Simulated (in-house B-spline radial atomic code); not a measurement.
**Dy²⁺: excited configurations**

Wanted: excitation energies of Dy²⁺ as differences of total energies (ΔSCF).

Program: in-house B-spline radial atomic code version 1. Level of theory: non-relativistic Hartree-Fock, average of configuration, point nucleus, basis-set limit. These are calculated values, not measurements, unless marked.

### Step 1. What is computed

- element: dysprosium (Z = 66)
- charge: +2
- electrons: 64
- configuration: [Xe] 4f10
- Hamiltonian: non-relativistic
- nucleus: point

Outer shells as boxes (Hund's rule):

[Xe] 4f10
```
[Xe] core
4f [↑↓][↑↓][↑↓][↑ ][↑ ][↑ ][↑ ]
```

The boxes draw the filling by Hund's rule, which heavy ions in jj coupling don't follow; these runs average over all states of the configuration.

Settings of the run:

```ini
Z = 66
electrons = 64.0
configuration = [Xe] 4f10
hamiltonian = nr
method = hf
spin_polarised = False
```

This reference run was done before. Its total energy is -11640.686294 hartree, and its levels are (the highest eight at most):

```
orbital  occupation  energy (eV)  <r> (bohr)
     3p           6     -1703.04      0.2404
     3d          10     -1369.18      0.2130
     4s           2      -398.97      0.5652
     4p           6      -325.10      0.5787
     4d          10      -192.53      0.6133
     5s           2      -65.761       1.426
     5p           6      -43.677       1.602
     4f          10      -31.244      0.7942
```

### Step 2. Configuration [Kr] 4d9 4f10 5s2 5p5 5g2

Settings of the run:

```ini
Z = 66
electrons = 64.0
configuration = [Kr] 4d9 4f10 5s2 5p5 5g2
hamiltonian = nr
method = hf
spin_polarised = False
```

Main fields of the result record, rounded:

```text
status: converged
iterations: 11
energy [hartree]: {"total": -11632.3108282, "kinetic": 11632.3108332, "nuclear": -27556.4079818, "coulomb": 4535.89563944, "exact_exchange": -244.109319027}
orbitals [hartree, bohr; first row names the columns]:
  - ["name", "occ", "eps", "<r>"]
  - ["1s", 2.0, -1864.3633, 0.022976]
  - ["2s", 2.0, -304.65431, 0.097558]
  - ["2p", 6.0, -289.91315, 0.08281]
  - ["3s", 2.0, -70.451668, 0.25017]
  - ["3p", 6.0, -63.784259, 0.2403]
  - ["3d", 10.0, -51.524999, 0.21318]
  - ["4s", 2.0, -15.753383, 0.56357]
  - ["4p", 6.0, -13.017347, 0.57712]
  - ["4d", 9.0, -8.1911091, 0.60838]
  - ["4f", 10.0, -2.2049019, 0.74092]
  - ["5s", 2.0, -3.2160083, 1.3593]
  - ["5p", 5.0, -2.3873054, 1.4912]
  - ["5g", 2.0, -0.20158263, 7.7187]
sum_r [bohr^k]: {"-1": 417.5213, "1": 47.89843, "2": 162.982}
energy_minus_base [hartree]: 8.37546617
```

Wall time 0.17 s (1 thread, shared host).

energy_minus_base is the energy less that of the reference run.

### Step 3. [Kr] 4d9 4f10 5s2 5p5 6p1 6d1

Settings of the run:

```ini
Z = 66
electrons = 64.0
configuration = [Kr] 4d9 4f10 5s2 5p5 6p1 6d1
hamiltonian = nr
method = hf
spin_polarised = False
```

From the record:

```text
status: converged
iterations: 11
energy [hartree]: {"total": -11632.9567374, "kinetic": 11632.9567381, "nuclear": -27571.7282176, "coulomb": 4549.96583503, "exact_exchange": -244.15109301}
orbitals [hartree, bohr; first row names the columns]:
  - ["name", "occ", "eps", "<r>"]
  - ["1s", 2.0, -1864.1312, 0.022976]
  - ["2s", 2.0, -304.42437, 0.097558]
  - ["2p", 6.0, -289.6829, 0.08281]
  - ["3s", 2.0, -70.224666, 0.25017]
  - ["3p", 6.0, -63.557226, 0.2403]
  - ["3d", 10.0, -51.29742, 0.21318]
  - ["4s", 2.0, -15.527599, 0.56358]
  - ["4p", 6.0, -12.791798, 0.57712]
  - ["4d", 9.0, -7.9653835, 0.60843]
  - ["4f", 10.0, -1.9797158, 0.7425]
  - ["5s", 2.0, -3.0020751, 1.3625]
  - ["5p", 5.0, -2.1774568, 1.4964]
  - ["6p", 1.0, -0.61906955, 3.796]
  - ["6d", 1.0, -0.36436169, 5.4114]
sum_r [bohr^k]: {"-1": 417.7535, "1": 41.71707, "2": 80.39217}
energy_minus_base [hartree]: 7.72955695
```

It took 0.18 s on 1 thread, shared host.

### Step 4. Configuration [Kr] 4d8 4f10 5s2 5p6 7f1 7g1

Settings of the run:

```ini
Z = 66
electrons = 64.0
configuration = [Kr] 4d8 4f10 5s2 5p6 7f1 7g1
hamiltonian = nr
method = hf
spin_polarised = False
```

From the record:

```text
status: converged
iterations: 11
energy [hartree]: {"total": -11626.6349955, "kinetic": 11626.6350075, "nuclear": -27518.0315919, "coulomb": 4507.55151306, "exact_exchange": -242.789924093}
orbitals [hartree, bohr; first row names the columns]:
  - ["name", "occ", "eps", "<r>"]
  - ["1s", 2.0, -1864.9602, 0.022976]
  - ["2s", 2.0, -305.24716, 0.097551]
  - ["2p", 6.0, -290.5109, 0.082802]
  - ["3s", 2.0, -70.970628, 0.25009]
  - ["3p", 6.0, -64.308427, 0.24019]
  - ["3d", 10.0, -52.053897, 0.21311]
  - ["4s", 2.0, -16.157555, 0.5617]
  - ["4p", 6.0, -13.401911, 0.57421]
  - ["4d", 8.0, -8.6130416, 0.60387]
  - ["4f", 10.0, -2.5728606, 0.71546]
  - ["5s", 2.0, -3.4751162, 1.3387]
  - ["5p", 6.0, -2.5798482, 1.4653]
  - ["7f", 1.0, -0.16911934, 12.241]
  - ["7g", 1.0, -0.10446777, 18.384]
sum_r [bohr^k]: {"-1": 416.9399, "1": 63.4582, "2": 582.8605}
energy_minus_base [hartree]: 14.0512989
```

It took 0.38 s on 1 thread, shared host.

### Step 5. [Kr] 4d10 4f9 5s2 5p5 6f1 7s1

Settings of the run:

```ini
Z = 66
electrons = 64.0
configuration = [Kr] 4d10 4f9 5s2 5p5 6f1 7s1
hamiltonian = nr
method = hf
spin_polarised = False
```

From the record:

```text
status: converged
iterations: 11
energy [hartree]: {"total": -11638.3657684, "kinetic": 11638.3657913, "nuclear": -27577.2513188, "coulomb": 4545.8130528, "exact_exchange": -245.293293661}
orbitals [hartree, bohr; first row names the columns]:
  - ["name", "occ", "eps", "<r>"]
  - ["1s", 2.0, -1864.0436, 0.022976]
  - ["2s", 2.0, -304.38099, 0.09757]
  - ["2p", 6.0, -289.62797, 0.082822]
  - ["3s", 2.0, -70.295789, 0.25025]
  - ["3p", 6.0, -63.621138, 0.2404]
  - ["3d", 10.0, -51.348094, 0.21304]
  - ["4s", 2.0, -15.671994, 0.56398]
  - ["4p", 6.0, -12.948643, 0.57761]
  - ["4d", 10.0, -8.060486, 0.60983]
  - ["4f", 9.0, -2.131451, 0.74531]
  - ["5s", 2.0, -3.1604023, 1.3633]
  - ["5p", 5.0, -2.33441, 1.4982]
  - ["6f", 1.0, -0.20299819, 9.1204]
  - ["7s", 1.0, -0.41002868, 5.9845]
sum_r [bohr^k]: {"-1": 417.8371, "1": 47.53371, "2": 165.6404}
energy_minus_base [hartree]: 2.32052598
```

Run time: 0.16 s. Hardware: 1 thread, shared host.

### Step 6. Energies above the reference

| net move | configuration | energy above the reference (eV) | largest <r> (bohr) |
| --- | --- | --- | --- |
| 4f, 5p → 6f, 7s | [Kr] 4d10 4f9 5s2 5p5 6f1 7s1 | 63.145 | 9.12 |
| 4d, 5p → 6d, 6p | [Kr] 4d9 4f10 5s2 5p5 6p1 6d1 | 210.33 | 5.41 |
| 4d, 5p → 2×5g | [Kr] 4d9 4f10 5s2 5p5 5g2 | 227.91 | 7.72 |
| 2×4d → 7f, 7g | [Kr] 4d8 4f10 5s2 5p6 7f1 7g1 | 382.36 | 18.4 |

At the bottom stands 4f, 5p → 6f, 7s (63.145 eV), at the top 2×4d → 7f, 7g (382.36 eV). 4 of them lie more than 2 % above the ionisation threshold that Koopmans' theorem gives (31.244 eV), where such states can decay by emitting an electron. Two partly filled shells share a symmetry and can mix in the average, which may lower the energy, for: 4f, 5p → 6f, 7s; 4d, 5p → 6d, 6p; 2×4d → 7f, 7g. These are averages over configurations, without correlation, not spectroscopic levels.
